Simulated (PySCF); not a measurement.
**C₃H₁₀BFO: NMR shifts, electronic excitations and K edges in gas and solvents**

Aim: compute the NMR shifts, electronic excitations and K edges of C₃H₁₀BFO (`[BH3-][O+](C)CCF`), and see what a dielectric continuum does where one was used.

The runs use PySCF 2.14.0, with density-fitted response routines of our own; the level of theory stands in each step. All values are computed, except where a source is named. Atoms count from 0, in the outputs and in this text.

### 1 The molecule as given

16 atoms, charge 0, multiplicity 1; geometry from: GFN2-xTB. The atoms were then displaced at random by about 0.01 Å, so the start is not that level's minimum.

Bonds of the start (Å): B0–O1 1.64, O1–C2 1.43, O1–C3 1.45, C3–C4 1.49, C4–F5 1.37, B0–H6 1.19, B0–H7 1.21, B0–H8 1.19, C2–H9 1.10, C2–H10 1.09, C2–H11 1.08, C3–H12 1.11, C3–H13 1.09, C4–H14 1.09, C4–H15 1.10.

### 2 Geometry optimisation at PBE0-D3(BJ)/def2-SVP

The job: settings as JSON, then the geometry in Å.

```
{"job": {"xc": "PBE0", "basis": "def2-SVP", "d3": "d3bj", "grid": 1, "shake": 0.01, "kind": "geom"}, "charge": 0, "multiplicity": 1}
B     -1.001100     1.183890     0.539960
O     -0.454100    -0.333700     0.223300
C     -1.443660    -1.091760    -0.475570
C      0.826520    -0.320750    -0.465180
C      1.900900     0.189950     0.439920
F      3.100660    -0.295160     0.003420
H     -2.045150     1.017500     1.081910
H     -1.108570     1.740390    -0.532930
H     -0.204620     1.700570     1.257970
H     -1.082100    -2.124370    -0.566420
H     -2.337870    -1.066220     0.142950
H     -1.630720    -0.662740    -1.445230
H      0.697550     0.293220    -1.384080
H      1.030760    -1.353210    -0.730890
H      1.975010     1.274130     0.442550
H      1.757420    -0.154110     1.479050
```

Command:

```console
$ OMP_NUM_THREADS=1 python probes_run.py task.json out
```

The driver reads the jobs from task.json and runs them one after another.

The log of the run:

```text
step   0  E = -319.60627190  max force = 0.025187
step   1  E = -319.60918181  max force = 0.011310
step   2  E = -319.60975177  max force = 0.002632
step   3  E = -319.60985918  max force = 0.001857
step   4  E = -319.60999436  max force = 0.002207
step   5  E = -319.61005126  max force = 0.001651
step   6  E = -319.61008734  max force = 0.001473
step   7  E = -319.61010523  max force = 0.000734
step   8  E = -319.61011677  max force = 0.000734
step   9  E = -319.61012213  max force = 0.000829
step  10  E = -319.61012304  max force = 0.001300
step  11  E = -319.61012299  max force = 0.001088
step  12  E = -319.61012447  max force = 0.000675
step  13  E = -319.61012418  max force = 0.000350
optimisation converged
```

It took 2.2 min on 1 thread of Arm Neoverse N1, shared host; peak memory 0.53 GiB.

Step by step:

```tsv
step	energy from step 0 (eV)	largest force component (eV/Å)
0	0.0000	1.2952
1	-0.0792	0.5816
2	-0.0947	0.1353
3	-0.0976	0.0955
4	-0.1013	0.1135
5	-0.1028	0.0849
6	-0.1038	0.0757
7	-0.1043	0.0377
8	-0.1046	0.0377
9	-0.1048	0.0426
10	-0.1048	0.0668
11	-0.1048	0.0559
12	-0.1048	0.0347
13	-0.1048	0.0180
```

Distances of close pairs at the start and the end, largest changes first:

```tsv
bond	before (Å)	after (Å)	change (Å)
B0–H6	1.188	1.217	+0.029
O1–C3	1.454	1.427	-0.027
B0–H8	1.190	1.217	+0.026
C2–H11	1.077	1.102	+0.025
C3–C4	1.495	1.515	+0.020
C3–H13	1.085	1.101	+0.015
B0–H7	1.213	1.226	+0.013
C4–H14	1.087	1.098	+0.012
```

The next job starts from the end point, and lists it.

```tsv
at the end point	value
point group (found at 0.08 Å tolerance)	C1
rotational constants (GHz, main isotopes)	6.967, 1.832, 1.541
dipole moment (D)	3.83
```

### 3 Nuclear shieldings: PBE0/pcSseg-1 in benzene

The job: settings as JSON, then the geometry in Å.

```
{"job": {"kind": "nmr", "xc": "PBE0", "basis": "pcSseg-1", "solvent": "benzene", "pop": true}, "charge": 0, "multiplicity": 1}
B     -0.825353     1.377579     0.406320
O     -0.509115    -0.210708     0.123606
C     -1.525496    -0.858324    -0.635373
C      0.804893    -0.493209    -0.354477
C      1.860858    -0.046444     0.635941
F      3.019986    -0.697313     0.294409
H     -1.992270     1.371676     0.753356
H     -0.614560     1.914666    -0.675881
H     -0.046570     1.687923     1.288203
H     -1.313522    -1.936582    -0.665601
H     -2.473345    -0.664636    -0.123745
H     -1.560397    -0.442095    -1.654648
H      0.941913    -0.015394    -1.339595
H      0.892986    -1.584842    -0.466993
H      2.031641     1.038192     0.603136
H      1.560051    -0.330176     1.657656
```

Method: GIAO PBE0/pcSseg-1 NMR shielding, non-relativistic, IEF-PCM benzene.

The log of the run:

```text
coarse grid: 12720 points
cycle   1  E = -319.7075123669  dE =  4.249e-01  |g| = 5.119e-01  |ddm| = 3.136e+00
cycle   2  E = -319.6931486345  dE =  1.436e-02  |g| = 6.379e-01  |ddm| = 7.522e-01
cycle   3  E = -319.7576376195  dE = -6.449e-02  |g| = 7.223e-02  |ddm| = 3.935e-01
cycle   4  E = -319.7585469660  dE = -9.093e-04  |g| = 2.198e-02  |ddm| = 5.748e-02
cycle   5  E = -319.7586594876  dE = -1.125e-04  |g| = 6.049e-03  |ddm| = 1.772e-02
cycle   6  E = -319.7586638372  dE = -4.350e-06  |g| = 2.832e-03  |ddm| = 4.907e-03
final grid: 121368 points
cycle   7  E = -319.8118970250  dE = -3.184e-05  |g| = 1.522e-02  |ddm| = 2.427e-02
cycle   8  E = -319.8118522870  dE =  4.474e-05  |g| = 2.250e-02  |ddm| = 1.825e-02
cycle   9  E = -319.8119371336  dE = -8.485e-05  |g| = 1.455e-03  |ddm| = 1.133e-02
cycle  10  E = -319.8119376519  dE = -5.183e-07  |g| = 1.852e-04  |ddm| = 1.317e-03
cycle  11  E = -319.8119376568  dE = -4.862e-09  |g| = 1.141e-04  |ddm| = 1.824e-04
cycle  12  E = -319.8119376587  dE = -1.883e-09  |g| = 1.747e-05  |ddm| = 6.553e-05
cycle  13  E = -319.8119376587  dE = -4.911e-11  |g| = 4.713e-06  |ddm| = 1.507e-05
converged SCF energy = -319.8119376587

GIAO shielding tensors (ppm)
atom      isotropic    diamagn.    paramagn.     s11        s22        s33       span
  0 B      102.169     192.419     -90.250     75.833     81.531    149.144     73.311
  1 O      314.795     400.454     -85.658    268.783    322.724    352.879     84.096
  2 C      113.983     246.402    -132.419     69.599     89.391    182.959    113.361
  3 C      107.345     248.681    -141.336     72.106     85.337    164.592     92.486
  4 C      103.328     245.083    -141.756     71.077     76.869    162.037     90.960
  5 F      433.975     468.815     -34.840    399.780    436.232    465.912     66.132
  6 H       28.488      31.721      -3.233     25.899     26.113     33.453      7.554
  7 H       28.580      31.726      -3.146     25.051     26.979     33.709      8.658
  8 H       28.613      32.190      -3.577     25.015     26.780     34.043      9.028
  9 H       27.855      29.130      -1.274     24.149     25.309     34.109      9.960
 10 H       27.334      29.188      -1.854     23.631     25.267     33.105      9.474
 11 H       27.718      29.283      -1.565     24.791     25.222     33.141      8.350
 12 H       27.616      30.974      -3.358     24.921     26.990     30.937      6.016
 13 H       27.859      30.932      -3.073     23.987     27.538     32.050      8.063
 14 H       26.172      28.937      -2.765     21.839     27.140     29.539      7.700
 15 H       26.738      29.375      -2.636     22.726     28.089     29.400      6.674
```

It took 26 s on 1 thread of Arm Neoverse N1, shared host; peak memory 0.8 GiB.

Shifts follow as δ = σ(reference) − σ, with reference shieldings (ppm) from runs at the same level and on the same kind of geometry: ¹H TMS 31.25, ¹³C TMS 184.9, ¹⁹F CFCl3 178.7, ¹⁷O H2O 338.8, ¹¹B BF3·OEt2 101.0. The references are single molecules in the same continuum, so shifts against H2O, NH3, PH3, H3PO4 or CFCl3 are not on the usual liquid scales and can be off by tens of ppm. Atoms listed in one row are averaged.

```tsv
atoms	environment	σ (ppm)	δ (ppm)
C4	sp3 CH2 bonded to F	103.3	81.6
C3	sp3 CH2 bonded to O	107.3	77.5
C2	methyl carbon bonded to O	114.0	70.9
H14, H15	hydrogen on an sp3 CH2 bonded to F	26.46	4.80
H9, H10, H11	hydrogen on a methyl carbon bonded to O	27.64	3.62
H12, H13	hydrogen on an sp3 CH2 bonded to O	27.74	3.52
H6, H7, H8	hydrogen on a boron bonded to O	28.56	2.69
B0	boron bonded to O, 3 H	102.2	-1.1
O1	donor oxygen of a Lewis adduct	314.8	24.0
F5	fluorine on an sp3 carbon	434.0	-255.2
```

The run also stored atomic charges by several schemes (e):

```tsv
atoms	Mulliken	IAO	Hirshfeld	ESP fit
B0	-0.01	-0.30	-0.06	-0.03
O1	-0.54	-0.18	0.02	-0.03
C2	-0.03	-0.20	0.00	-0.43
C3	-0.01	-0.07	0.02	0.00
C4	0.15	0.04	0.03	0.18
F5	-0.35	-0.33	-0.12	-0.27
```

Mayer bond orders: B0–O1 0.46, O1–C2 0.82, O1–C3 0.80, C3–C4 1.04, C4–F5 0.88.

### 4 Shielding tensors: PBE0/pcSseg-1 in chloroform

Same as in step 3 but for these lines:

```diff
@@ -1,2 +1,2 @@
-{"job": {"kind": "nmr", "xc": "PBE0", "basis": "pcSseg-1", "solvent": "benzene", "pop": true}, "charge": 0, "multiplicity": 1}
+{"job": {"kind": "nmr", "xc": "PBE0", "basis": "pcSseg-1", "solvent": "chloroform", "pop": false}, "charge": 0, "multiplicity": 1}
 B     -0.825353     1.377579     0.406320
```

With the program's defaults for keys left out, this is: GIAO PBE0/pcSseg-1 NMR shielding, non-relativistic, IEF-PCM chloroform.

The log of the run:

```text
coarse grid: 12720 points
cycle   1  E = -319.7118829829  dE =  4.207e-01  |g| = 5.081e-01  |ddm| = 3.136e+00
cycle   2  E = -319.6980824856  dE =  1.380e-02  |g| = 6.308e-01  |ddm| = 7.324e-01
cycle   3  E = -319.7609038031  dE = -6.282e-02  |g| = 7.074e-02  |ddm| = 3.832e-01
cycle   4  E = -319.7617726580  dE = -8.689e-04  |g| = 2.187e-02  |ddm| = 5.537e-02
cycle   5  E = -319.7618830389  dE = -1.104e-04  |g| = 6.221e-03  |ddm| = 1.753e-02
cycle   6  E = -319.7618877494  dE = -4.710e-06  |g| = 2.768e-03  |ddm| = 4.963e-03
final grid: 121368 points
cycle   7  E = -319.8151124789  dE = -3.213e-05  |g| = 1.513e-02  |ddm| = 2.415e-02
cycle   8  E = -319.8150689190  dE =  4.356e-05  |g| = 2.229e-02  |ddm| = 1.803e-02
cycle   9  E = -319.8151521177  dE = -8.320e-05  |g| = 1.436e-03  |ddm| = 1.115e-02
cycle  10  E = -319.8151526192  dE = -5.014e-07  |g| = 1.797e-04  |ddm| = 1.280e-03
cycle  11  E = -319.8151526238  dE = -4.601e-09  |g| = 1.109e-04  |ddm| = 1.769e-04
cycle  12  E = -319.8151526255  dE = -1.777e-09  |g| = 1.735e-05  |ddm| = 6.397e-05
cycle  13  E = -319.8151526256  dE = -4.718e-11  |g| = 4.650e-06  |ddm| = 1.499e-05
converged SCF energy = -319.8151526256

GIAO shielding tensors (ppm)
atom      isotropic    diamagn.    paramagn.     s11        s22        s33       span
  0 B      102.804     192.335     -89.531     76.744     82.422    149.245     72.501
  1 O      316.064     400.343     -84.279    269.716    324.053    354.422     84.706
  2 C      113.884     246.424    -132.539     69.412     89.064    183.178    113.766
  3 C      107.556     248.636    -141.081     72.370     85.377    164.920     92.549
  4 C      103.148     245.302    -142.154     70.718     76.591    162.135     91.417
  5 F      435.440     468.993     -33.553    401.018    437.669    467.634     66.616
  6 H       28.571      31.829      -3.257     25.993     26.243     33.478      7.485
  7 H       28.658      31.821      -3.164     25.182     27.066     33.726      8.544
  8 H       28.683      32.274      -3.591     25.089     26.893     34.068      8.979
  9 H       27.714      28.960      -1.247     23.996     25.162     33.984      9.988
 10 H       27.336      29.162      -1.826     23.616     25.241     33.149      9.533
 11 H       27.660      29.212      -1.552     24.716     25.132     33.131      8.415
 12 H       27.557      30.915      -3.358     24.826     26.919     30.927      6.101
 13 H       27.733      30.784      -3.051     23.828     27.440     31.931      8.103
 14 H       26.182      28.975      -2.793     21.849     27.128     29.567      7.718
 15 H       26.699      29.370      -2.671     22.697     28.045     29.354      6.658
```

It took 22 s on 1 thread of Arm Neoverse N1, shared host; peak memory 0.89 GiB.

In short: δ C4 82.0, C3 77.6, C2 71.3, B0 -1.6, H14 4.81, H9 3.68 ppm (means over like atoms).

[end of part 1 of 2]
